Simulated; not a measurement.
# BiH: what a guessed cell relaxes into

The task: take a trial cell of BiH to zero force and stress.

Computed with an electronic-structure code (DFT PBE, scalar-relativistic, plane waves, PAW, unless a step's input says otherwise).

## Step 1: The structure to begin with

It takes space group Cmmm (No. 65, orthorhombic). Conventional cell: a = 5.245 Å, b = 6.900 Å, c = 14.000 Å, α = 90.00°, β = 90.00°, γ = 90.00°. Around Bi (site symmetry mmm) lie 2 H at 2.62 Å. Around H (site symmetry mmm) lie 2 Bi at 2.62 Å.

Coordinates:

```
Bi H
1.0
     4.33391    0.00000    0.00000
    -1.15952    4.17591    0.00000
     0.00000    0.00000   14.00000
Bi H
1 1
Direct
  0.00000 0.00000 0.50000
  0.50000 0.50000 0.50000
```

A structure generator made this guess: random sheet by layer group and Wyckoff sites. Its size is a rough estimate.

It is a sheet, periodic along a and b, with vacuum along c; volumes and pressures of the box carry no meaning, and space groups named for it are those of the box.

## Step 2: The guess as it stands, on a coarse mesh

File input.yaml:

```yaml
crystal:
  lattice:
    - [4.333909, 0.0, 0.0]
    - [-1.159525, 4.175915, 0.0]
    - [0.0, 0.0, 14.0]
  atoms:
    - { symbol: Bi, position: [0.0, 0.0, 0.5] }
    - { symbol: H, position: [0.5, 0.5, 0.5] }
  periodic: [true, true, false]
basis:
  ecutwfc: 420
kpoints:
  mp_grid: { grid: [4, 4, 1] }
hamiltonian:
  xc: pbe
scf:
  occupations: { method: gaussian, width: 0.1 }
  lower_state_search: "off"
output:
  forces: true
  stress: true
  eigenvalues: true
```

Command:

```console
$ dft run input.yaml --threads 1 --pin off --max-ram 2048MiB --backend cpu --events-out ev --progress --plain --runs-dir out
```

The log of the run, shortened:

```text
Warning: crystal.periodic: the lattice vector that does not repeat stood 0.000° off the slab's normal, 14.000 Å along it as the deck builds it. The run solves the slab on a vector along the normal, 23.800 Å long, with every atom where it was (on the deck's vector they left 14.00 Å outside [...]
Warning: RAYON_NUM_THREADS=1 ignored (pool sized by the plan → 1); use --threads N
[...]
Pseudopotentials: kind: paw
Pseudopotential: Bi, paw, valence charge 15, recommended cutoff 420 eV (normal), Bi.paw
Pseudopotential: H, paw, valence charge 1, recommended cutoff 420 eV (normal), H.paw
Functional definition: PBE
[...]
Crystal: 2 atoms, lattice volume = 430.733 Å³
Basis set: ecut = 420 eV, 8433 PW (Γ), exchange–correlation on 60×60×320 points (8 copies of the dense FFT grid, shifted against one another)
[...]
SCF iter   7: F=-12409.463298 eV  HF=-12409.463298 eV  |F-HF|=9.18e-9  |Δ(HF+E_count)|=   1.78e-7  Δρ=2.50e-6  dr2=3.42e-8  ethr=6.25e-10  ⟨swp⟩=11.6  Hψ=540  notcnv=0
[...]
SCF converged after 7 iterations
Free energy (F): -12409.463298 eV
[...]
E sigma→0 (E₀):  -12409.455742 eV
Entropy (-TS):   -0.015112 eV (-7.556 meV/atom)
Fermi energy:    -4.870937 eV
[...]
--- Forces (eV/Å), atoms counted from 1 ---
  atom   1  Bi     0.00000000     0.00000000     0.00000000
  atom   2  H      0.00000000     0.00000000     0.00000000
[...]
--- 2D stress c σ (N/m, compression-positive) ---
       -3.696317      -1.077021       0.000000
       -1.077021      -4.294429       0.000000
        0.000000       0.000000       0.000000
  P = ½ c Tr σ = -3.9954 N/m
--- Band table (eV; the first three rows and the last of 7) ---
  k-point 0: bands = ["-27.7442", "-27.7439", "-27.7375", "-27.6929", "-27.6928", "-15.2792", "-5.4966", "-5.4547", "-3.9468", "-3.2338", "-0.9099", "-0.1839"]
[...]
```

It took 2.3 s on 1 thread of Intel Xeon 6975P-C (Granite Rapids), shared host; peak memory 0.49 GiB.

From the probe: largest force 0.00 eV/Å, gap on this mesh none (metal). A guess like this is first relaxed loosely on the coarse mesh.

## Step 3: Rough relaxation on the coarse mesh

input.yaml, as its differences from that of step 2:

```diff
@@ -22 +22,6 @@
   eigenvalues: true
+relax:
+  adjacent_minimum: "off"
+  f_tol: 0.04
+  max_steps: 70
+  cell: { stress_2d_tol: 0.16 }
```

Command:

```console
$ dft run input.yaml --threads 1 --pin off --max-ram 2048MiB --backend cpu --events-out ev --progress --plain --runs-dir out
```

The log of the run:

```text
Warning: crystal.periodic: the lattice vector that does not repeat stood 0.000° off the slab's normal, 14.000 Å along it as the deck builds it. The run solves the slab on a vector along the normal, 23.800 Å long, with every atom where it was (on the deck's vector they left 14.00 Å outside them, and the widest stretch free of ions among them is 0.00 Å). A fractional position that the run reports is one of the run's cell, which starts as this one, and not of the deck's: it goes into a deck with that cell's vectors. The slab on that cell runs as it stands in a deck that lists each atom with its symbol and moment, types crystal.periodic and leaves out crystal.checkpoint, crystal.saddle_side, crystal.structure_sha256, crystal.space_group, crystal.setting, crystal.reduce_to_primitive, crystal.supercell, crystal.defects and each atom's wyckoff. Where those keys changed the vectors of the plane, lay the indices of each lattice_plane and lattice_line anew on these rows. Along the normal they count this vector already. An outside_sphere can name other atoms there (type this run's as sites). In the order of the run's atom list the slab is: crystal.lattice: [[4.333909, 0.0, 0.0], [-1.159525, 4.175915, 0.0], [0.0, -0.0, 23.8]]; position: [0.0, 0.0, 0.2941176470588235]; position: [0.5, 0.5, 0.2941176470588235];
Warning: RAYON_NUM_THREADS=1 ignored (pool sized by the plan → 1); use --threads N
crystal.periodic: the lattice vector that does not repeat stood 0.000° off the slab's normal, 14.000 Å along it as the deck builds it. The run solves the slab on a vector along the normal, 23.800 Å long, with every atom where it was (on the deck's vector they left 14.00 Å outside them, and the widest stretch free of ions among them is 0.00 Å). A fractional position that the run reports is one of the run's cell, which starts as this one, and not of the deck's: it goes into a deck with that cell's vectors. The slab on that cell runs as it stands in a deck that lists each atom with its symbol and moment, types crystal.periodic and leaves out crystal.checkpoint, crystal.saddle_side, crystal.structure_sha256, crystal.space_group, crystal.setting, crystal.reduce_to_primitive, crystal.supercell, crystal.defects and each atom's wyckoff. Where those keys changed the vectors of the plane, lay the indices of each lattice_plane and lattice_line anew on these rows. Along the normal they count this vector already. An outside_sphere can name other atoms there (type this run's as sites). In the order of the run's atom list the slab is: crystal.lattice: [[4.333909, 0.0, 0.0], [-1.159525, 4.175915, 0.0], [0.0, -0.0, 23.8]]; position: [0.0, 0.0, 0.2941176470588235]; position: [0.5, 0.5, 0.2941176470588235];
Engine: dft, x86_64-unknown-linux-gnu
[... 4 set-up lines as earlier in the session ...]
  parameter kappa = 0.804
  parameter beta = 0.06672455060314922
  exchange = pbe_x(kappa = kappa, mu = beta*pi^2/3)
  correlation = pbe_c(beta = beta)
Crystal: 2 atoms, lattice volume = 430.733 Å³
Basis set: ecut = 420 eV, 8433 PW (Γ), exchange–correlation on 60×60×320 points (8 copies of the dense FFT grid, shifted against one another)
Bands: 12, of which v1, the nominal top of the filled ones, is band 8 counted from 1 (7 counted from 0)
Symmetry: 8 space group operations
Space group: Cmmm (ITA 65), of the structure as read, at distance tolerance 7.6e-5 Å
k-points: 7 of 16
Non-local potential: Bi, projectors of the file, l = 0: 2, l = 1: 2, l = 2: 2, l = 3: 2
Non-local potential: H, projectors of the file, l = 0: 2, l = 1: 1
PAW form: soft (Blöchl's): semilocal exchange-correlation on the pseudo side does not see the compensation charge
PAW one-centre angular grid: Bi, 590 points (default); XC on 64 Gauss nodes
PAW one-centre angular grid: H, 110 points (default); XC on 64 Gauss nodes
Initial density: superposition of atomic densities (neutral atoms: chi_scale 0, normalization atom), corrected by the library's trained network
Initial wavefunctions: pseudopotential atomic-orbital guess
Functional: x = pbe(κ = 0.804, μ = 0.2195149727645171), c = pbe(β = 0.06672455060314922)
SCF iter   1: F=—  HF=-12409.470854 eV  |F-HF|=—  |Δ(HF+E_count)|=         —  Δρ=1.77e-3  dr2=2.45e-2  ethr=1.77e-3  ⟨swp⟩=9.6  Hψ=676  notcnv=0
preconditioner: auto → LDOS  [insulator: Δε(μ)=0.170 eV  Ē_g=4.716 eV  σ=0.100 eV  W_gap=0.66  n_scr=22 (ndim 8)  ℏωp=3.6 eV  f_vac=0.781  D(μ)=2.73/eV (n_scr^D=8)  ε∞_Penn≈1.6  β→1.0]
SCF iter   2: F=—  HF=-12409.463202 eV  |F-HF|=—  |Δ(HF+E_count)|=   7.65e-3  Δρ=9.36e-4  dr2=4.08e-3  ethr=1.53e-4  ⟨swp⟩=2.7  Hψ=217  notcnv=0
SCF iter   3: F=—  HF=-12409.463566 eV  |F-HF|=—  |Δ(HF+E_count)|=   3.64e-4  Δρ=4.54e-4  dr2=1.44e-3  ethr=2.55e-5  ⟨swp⟩=2.6  Hψ=131  notcnv=0
SCF iter   4: F=—  HF=-12409.463381 eV  |F-HF|=—  |Δ(HF+E_count)|=   1.85e-4  Δρ=1.62e-4  dr2=2.24e-4  ethr=8.99e-6  ⟨swp⟩=1.3  Hψ=86  notcnv=0
SCF iter   5: F=—  HF=-12409.463352 eV  |F-HF|=—  |Δ(HF+E_count)|=   2.95e-5  Δρ=2.86e-5  dr2=6.93e-6  ethr=1.40e-6  ⟨swp⟩=2.0  Hψ=102  notcnv=0
SCF iter   6: F=—  HF=-12409.463298 eV  |F-HF|=—  |Δ(HF+E_count)|=   5.42e-5  Δρ=7.24e-6  dr2=2.32e-7  ethr=4.33e-8  ⟨swp⟩=2.9  Hψ=167  notcnv=0
SCF iter   7: F=-12409.463298 eV  HF=-12409.463298 eV  |F-HF|=9.19e-9  |Δ(HF+E_count)|=   1.79e-7  Δρ=2.51e-6  dr2=3.42e-8  ethr=6.25e-10  ⟨swp⟩=11.6  Hψ=540  notcnv=0
SCF 1 converged in 7 iterations: F = -12409.463298 eV  dr2 = 3.42e-8
relax step   1: F+E_penalty+E_count = -12409.46329772 eV  Δ(F+E_penalty+E_count) = +0.000e0 eV  max|allowed force component| = 1.528e-30 eV/Å  Δτ_max = 0.0000 Å  P = -3.995 N/m  Ω = 430.733 Å³  fix = [c, alpha, beta]  reactions: c +0.000 N/m  (7 SCF iters, dr2 threshold 1.00e-7 eV, accepted)
Crystal: 2 atoms, lattice volume = 396.585 Å³
Basis set: ecut = 420 eV, 7697 PW (Γ), exchange–correlation on 60×60×320 points (8 copies of the dense FFT grid, shifted against one another)
Initial density: handed on by an earlier stage of this run
Initial wavefunctions: those handed on with the density
iter 1 solved again at ethr=7.33e-5 eV; its pass at ethr=3.10e-3 eV (dr2=1.17e-2 eV) is discarded
SCF iter   1: F=—  HF=-12409.847404 eV  |F-HF|=—  |Δ(HF+E_count)|=         —  Δρ=1.42e-3  dr2=1.14e-2  ethr=7.33e-5  ⟨swp⟩=2.0  Hψ=825  notcnv=0
preconditioner: auto → LDOS  [insulator: Δε(μ)=0.215 eV  Ē_g=5.016 eV  σ=0.100 eV  W_gap=0.65  n_scr=24 (ndim 8)  ℏωp=3.7 eV  f_vac=0.781  D(μ)=2.25/eV (n_scr^D=6)  ε∞_Penn≈1.6  β→1.0]
SCF iter   2: F=—  HF=-12409.845554 eV  |F-HF|=—  |Δ(HF+E_count)|=   1.85e-3  Δρ=1.12e-3  dr2=5.97e-3  ethr=7.14e-5  ⟨swp⟩=2.0  Hψ=114  notcnv=0
SCF iter   3: F=—  HF=-12409.843948 eV  |F-HF|=—  |Δ(HF+E_count)|=   1.61e-3  Δρ=8.78e-5  dr2=6.97e-5  ethr=3.73e-5  ⟨swp⟩=2.1  Hψ=100  notcnv=0
SCF iter   4: F=—  HF=-12409.843952 eV  |F-HF|=—  |Δ(HF+E_count)|=   4.79e-6  Δρ=3.27e-5  dr2=6.41e-6  ethr=4.36e-7  ⟨swp⟩=3.3  Hψ=168  notcnv=0
SCF iter   5: F=—  HF=-12409.843956 eV  |F-HF|=—  |Δ(HF+E_count)|=   3.79e-6  Δρ=1.17e-5  dr2=7.70e-7  ethr=4.01e-8  ⟨swp⟩=2.9  Hψ=152  notcnv=0
SCF iter   6: F=-12409.843956 eV  HF=-12409.843956 eV  |F-HF|=3.81e-8  |Δ(HF+E_count)|=   5.82e-8  Δρ=3.77e-6  dr2=6.63e-8  ethr=1.25e-9  ⟨swp⟩=11.1  Hψ=556  notcnv=0
SCF 2 converged in 6 iterations: F = -12409.843956 eV  dr2 = 6.63e-8
relax step   2: F+E_penalty+E_count = -12409.84395638 eV  Δ(F+E_penalty+E_count) = -3.807e-1 eV  max|allowed force component| = 1.800e-30 eV/Å  Δτ_max = 0.0000 Å  P = -4.009 N/m  Ω = 396.585 Å³  energy of the carried Pulay correction = +1.312e-3 eV  fix = [c, alpha, beta]  reactions: c +0.000 N/m  (6 SCF iters, dr2 threshold 2.00e-7 eV, accepted)
Crystal: 2 atoms, lattice volume = 362.223 Å³
Basis set: ecut = 420 eV, 7059 PW (Γ), exchange–correlation on 60×60×320 points (8 copies of the dense FFT grid, shifted against one another)
iter 1 solved again at ethr=9.33e-5 eV; its pass at ethr=3.10e-3 eV (dr2=1.49e-2 eV) is discarded
SCF iter   1: F=—  HF=-12410.210277 eV  |F-HF|=—  |Δ(HF+E_count)|=         —  Δρ=1.74e-3  dr2=1.46e-2  ethr=9.33e-5  ⟨swp⟩=2.1  Hψ=832  notcnv=0
preconditioner: auto → LDOS  [insulator: Δε(μ)=0.276 eV  Ē_g=5.400 eV  σ=0.100 eV  W_gap=0.63  n_scr=12 (ndim 8)  ℏωp=3.9 eV  f_vac=0.780  D(μ)=2.08/eV (n_scr^D=6)  ε∞_Penn≈1.5  β→1.0]
SCF iter   2: F=—  HF=-12410.206489 eV  |F-HF|=—  |Δ(HF+E_count)|=   3.79e-3  Δρ=9.59e-4  dr2=3.69e-3  ethr=9.13e-5  ⟨swp⟩=2.0  Hψ=121  notcnv=0
SCF iter   3: F=—  HF=-12410.205549 eV  |F-HF|=—  |Δ(HF+E_count)|=   9.40e-4  Δρ=9.97e-5  dr2=8.58e-5  ethr=2.31e-5  ⟨swp⟩=2.1  Hψ=111  notcnv=0
SCF iter   4: F=—  HF=-12410.205546 eV  |F-HF|=—  |Δ(HF+E_count)|=   2.66e-6  Δρ=3.74e-5  dr2=8.04e-6  ethr=5.36e-7  ⟨swp⟩=3.3  Hψ=162  notcnv=0
SCF iter   5: F=—  HF=-12410.205548 eV  |F-HF|=—  |Δ(HF+E_count)|=   1.73e-6  Δρ=1.62e-5  dr2=1.05e-6  ethr=5.03e-8  ⟨swp⟩=2.3  Hψ=148  notcnv=0
SCF iter   6: F=-12410.205548 eV  HF=-12410.205548 eV  |F-HF|=5.95e-8  |Δ(HF+E_count)|=   1.18e-7  Δρ=3.75e-6  dr2=9.02e-8  ethr=1.25e-9  ⟨swp⟩=11.1  Hψ=575  notcnv=0
SCF 3 converged in 6 iterations: F = -12410.205548 eV  dr2 = 9.02e-8
relax step   3: F+E_penalty+E_count = -12410.20554807 eV  Δ(F+E_penalty+E_count) = -3.616e-1 eV  max|allowed force component| = 4.930e-32 eV/Å  Δτ_max = 0.0000 Å  P = -3.664 N/m  Ω = 362.223 Å³  energy of the carried Pulay correction = +2.747e-3 eV  fix = [c, alpha, beta]  reactions: c +0.000 N/m  (6 SCF iters, dr2 threshold 2.00e-7 eV, accepted)
[... 11 lines left out ...]
relax step   4: F+E_penalty+E_count = -12410.52454852 eV  Δ(F+E_penalty+E_count) = -3.190e-1 eV  max|allowed force component| = 1.085e-30 eV/Å  Δτ_max = 0.0000 Å  P = -2.962 N/m  Ω = 325.831 Å³  energy of the carried Pulay correction = +4.412e-3 eV  fix = [c, alpha, beta]  reactions: c +0.000 N/m  (6 SCF iters, dr2 threshold 2.00e-7 eV, accepted)
[... 11 lines left out ...]
relax step   5: F+E_penalty+E_count = -12410.73640294 eV  Δ(F+E_penalty+E_count) = -2.119e-1 eV  max|allowed force component| = 1.389e-25 eV/Å  Δτ_max = 0.0000 Å  P = -2.071 N/m  Ω = 296.661 Å³  energy of the carried Pulay correction = +5.871e-3 eV  fix = [c, alpha, beta]  reactions: c +0.000 N/m  (6 SCF iters, dr2 threshold 2.00e-7 eV, accepted)
[... 11 lines left out ...]
relax step   6: F+E_penalty+E_count = -12410.84720964 eV  Δ(F+E_penalty+E_count) = -1.108e-1 eV  max|allowed force component| = 6.564e-30 eV/Å  Δτ_max = 0.0000 Å  P = -1.060 N/m  Ω = 277.992 Å³  energy of the carried Pulay correction = +6.873e-3 eV  fix = [c, alpha, beta]  reactions: c +0.000 N/m  (6 SCF iters, dr2 threshold 2.00e-7 eV, accepted)
[... 14 lines left out ...]
relax step   7: F+E_penalty+E_count = -12410.86451987 eV  Δ(F+E_penalty+E_count) = -1.731e-2 eV  max|allowed force component| = 9.861e-31 eV/Å  Δτ_max = 0.0000 Å  P = -0.116 N/m  Ω = 268.569 Å³  energy of the carried Pulay correction = +7.397e-3 eV  fix = [c, alpha, beta]  reactions: c +0.000 N/m  (7 SCF iters, dr2 threshold 2.00e-7 eV, accepted)
Basis set: ecut = 420 eV, 5273 PW (Γ), exchange–correlation on 48×48×320 points (8 copies of the dense FFT grid, shifted against one another)
Initial wavefunctions: pseudopotential atomic-orbital guess (no wavefunctions were taken with the density)
iter 1 solved again at ethr=1.16e-7 eV; its pass at ethr=3.10e-3 eV (dr2=1.86e-5 eV) is discarded
SCF iter   1: F=—  HF=-12410.861423 eV  |F-HF|=—  |Δ(HF+E_count)|=         —  Δρ=1.48e-4  dr2=8.14e-6  ethr=1.16e-7  ⟨swp⟩=7.1  Hψ=1198  notcnv=0
preconditioner: auto → LDOS  [insulator: Δε(μ)=0.237 eV  Ē_g=9.197 eV  σ=0.100 eV  W_gap=0.91  n_scr=12 (ndim 8)  ℏωp=5.5 eV  f_vac=0.781  D(μ)=0.70/eV (n_scr^D=4)  ε∞_Penn≈1.4  β→1.0]
SCF iter   2: F=—  HF=-12410.861445 eV  |F-HF|=—  |Δ(HF+E_count)|=   2.14e-5  Δρ=2.54e-5  dr2=1.27e-6  ethr=5.09e-8  ⟨swp⟩=2.3  Hψ=159  notcnv=0
SCF iter   3: F=—  HF=-12410.861469 eV  |F-HF|=—  |Δ(HF+E_count)|=   2.42e-5  Δρ=7.85e-6  dr2=1.39e-7  ethr=7.96e-9  ⟨swp⟩=3.1  Hψ=174  notcnv=0
SCF iter   4: F=—  HF=-12410.861469 eV  |F-HF|=—  |Δ(HF+E_count)|=   1.08e-8  Δρ=1.20e-6  dr2=2.61e-9  ethr=8.70e-10  ⟨swp⟩=3.4  Hψ=187  notcnv=0
SCF iter   5: F=-12410.861469 eV  HF=-12410.861469 eV  |F-HF|=5.75e-10  |Δ(HF+E_count)|=   1.91e-9  Δρ=2.08e-7  dr2=1.27e-10  ethr=1.28e-12  ⟨swp⟩=12.6  Hψ=619  notcnv=0
SCF 8 converged in 5 iterations: F = -12410.861469 eV  dr2 = 1.27e-10
relax step   8: F+E_penalty+E_count = -12410.86146875 eV  Δ(F+E_penalty+E_count) = +3.051e-3 eV  max|allowed force component| = 5.916e-31 eV/Å  Δτ_max = 0.0000 Å  P = -0.130 N/m  Ω = 268.569 Å³  fix = [c, alpha, beta]  reactions: c +0.000 N/m  stress off target by 1.54e-1 N/m on what of the cell is left free  SCF on the basis re-selected at this cell (its energy is not comparable with the rows above)  (5 SCF iters)
basis re-selected at this cell: Δ(F+E_penalty+E_count) = +3.051e-3 eV, ΔP = -0.014 N/m vs the last step (what re-selecting the basis moved, of the pressure what is left beyond the Pulay correction that the steps carried, after the strain that the cell walked since its last selection, with what the two solves' SCF thresholds leave and, on support functions, any second-order correction that the steps lacked; it is no measure of the basis error at this ecutwfc). The dense FFT grid was sized anew with the basis: this SCF ran on 24×24×160 points, the steps before it on 30×30×160, so part of this shift can come from that change (see relax.cell in the input reference). This SCF's stress stands 1.54e-1 N/m from its target on what of the cell is left free (relax.cell.stress_2d_tol is 1.60e-1 N/m) and its largest allowed force component is 5.92e-31 eV/Å (relax.f_tol is 4.00e-2 eV/Å): within both
SCF converged after 5 iterations
Free energy (F): -12410.861469 eV
Harris-Foulkes:  -12410.861469 eV  (|F-HF|=5.75e-10)
Internal energy: -12410.857988 eV  (E = F + TS)
E sigma→0 (E₀):  -12410.859729 eV
Entropy (-TS):   -0.003480 eV (-1.740 meV/atom)
Fermi energy:    -4.616411 eV
--- Per-component energies (eV) ---
  E_band       = -329.445203
  E_kinetic    = 313.737081
  E_local      = -12389.892150  (includes V_loc(G=0)·N_el)
  E_nonlocal   = 561.600334
  E_hartree    = 5812.962847
  E_xc         = -159.060161
  E_vxc        = -154.182654  (∫ρ·V_xc dr)
  E_paw        = -10663.553439  (= ΣΔE_a)
  E_vpaw       = -286.631389  (= ΣTr[D̂ρ^β])
  E_aug_tail   = -0.001486  (compensation charges beyond the density's cutoff)
  E_ewald      = 4113.348986
  E_smearing   = -0.003480  (= −TS)
  E_closure    = 0.000000  (closes the sum)
  Σ components = -12410.861469   (vs F -12410.861469, Δ=0.00e0)
--- Forces (eV/Å), atoms counted from 1 ---
  atom   1  Bi     0.00000000     0.00000000     0.00000000
  atom   2  H      0.00000000    -0.00000000     0.00000000
  max |Σ_I F_I| component: 1.18e-30 eV/Å
--- 2D stress c σ (N/m, compression-positive) ---
       -0.136728       0.023039       0.000000
        0.023039      -0.123934       0.000000
        0.000000       0.000000       0.000000
  P = ½ c Tr σ = -0.1303 N/m
--- Band table (eV; the first three rows and the last of 7) ---
  k-point 0: bands = ["-27.2578", "-27.2314", "-27.1449", "-27.0754", "-27.0550", "-16.8323", "-6.5023", "-3.8416", "-1.7293 (-1.7293°)", "-1.2211 (-1.2215°)", "-0.2817", "-0.2345"]
  k-point 1: bands = ["-27.2295", "-27.1807", "-27.1599", "-27.0707", "-27.0687", "-16.0548", "-7.8456", "-5.7277", "-1.4407", "-0.4113 (-0.4116°)", "0.5638", "1.1571"]
  k-point 2: bands = ["-27.2174", "-27.1798", "-27.1613", "-27.0773", "-27.0184", "-14.6668", "-10.8954", "-4.4981", "-1.9847", "-0.1956", "1.9619", "2.0815"]
  k-point 6: bands = ["-27.2632", "-27.1828", "-27.1211", "-27.0558", "-26.9917", "-13.6537", "-7.5086", "-6.4826", "-5.6383", "-3.1499", "1.5108", "3.3933"]
  ° read free of the cell's end (the report's vacuum.weakly_bound_levels)
--- Relaxed structure (7 steps of the walk, 7 accepted, 1 SCFs on fresh bases) ---
  F+E_penalty+E_count = -12410.86146875 eV   max|allowed force component| = 5.916e-31 eV/Å   (the final SCF, on the basis selected at the relaxed cell)
  cell:  # Å, volume = 268.5694 Å³
    - [3.400458503823735, 0.0820722847805743, 0.0]
    - [-0.8307026596487854, 3.29845221087235, 0.0]
    - [0.0, 0.0, 23.8]
  atoms:
    - { symbol: Bi, position: [1.4942074335520562e-36, 5.584837578783095e-36, 0.29411764705882354] }
    - { symbol: H, position: [0.5000000000000002, 0.5, 0.29411764705882354] }
```

Run time: 16 s. Hardware: 1 thread of Intel Xeon 6975P-C (Granite Rapids), shared host; peak memory 0.55 GiB.

The steps of the relaxation:

| step | energy from step 1 (eV/cell) | largest force component (eV/Å) | area (Å²) |
| --- | --- | --- | --- |
| 1 | 0.0000 | 0.0000 | 18.098 |
| 2 | -0.3807 | 0.0000 | 16.663 |
| 3 | -0.7422 | 0.0000 | 15.219 |
| 4 | -1.0613 | 0.0000 | 13.690 |
| 5 | -1.2731 | 0.0000 | 12.465 |
| 6 | -1.3839 | 0.0000 | 11.680 |
| 7 | -1.4012 | 0.0000 | 11.284 |
| 8 | -1.3982 | 0.0000 | 11.284 |

Step 1 is the start. The plane-wave basis is chosen anew at step 8, where the geometry repeats and the energy can jump. The program itself set the box along c to 23.8 Å, to cut off the images.

|  | before | after |
| --- | --- | --- |
| a (Å) | 4.334 | 3.401 |
| b (Å) | 4.334 | 3.401 |
| γ (°) | 105.5 | 102.8 |
| area (Å²/atom) | 9.05 | 5.64 |
| thickness between outermost nuclei (Å) | 0.00 | 0.00 |
| shortest distance (Å) | 2.623 | 2.123 |
| layer group | cmmm (No. 47) | cmmm (No. 47) |

[end of part 1 of 3]
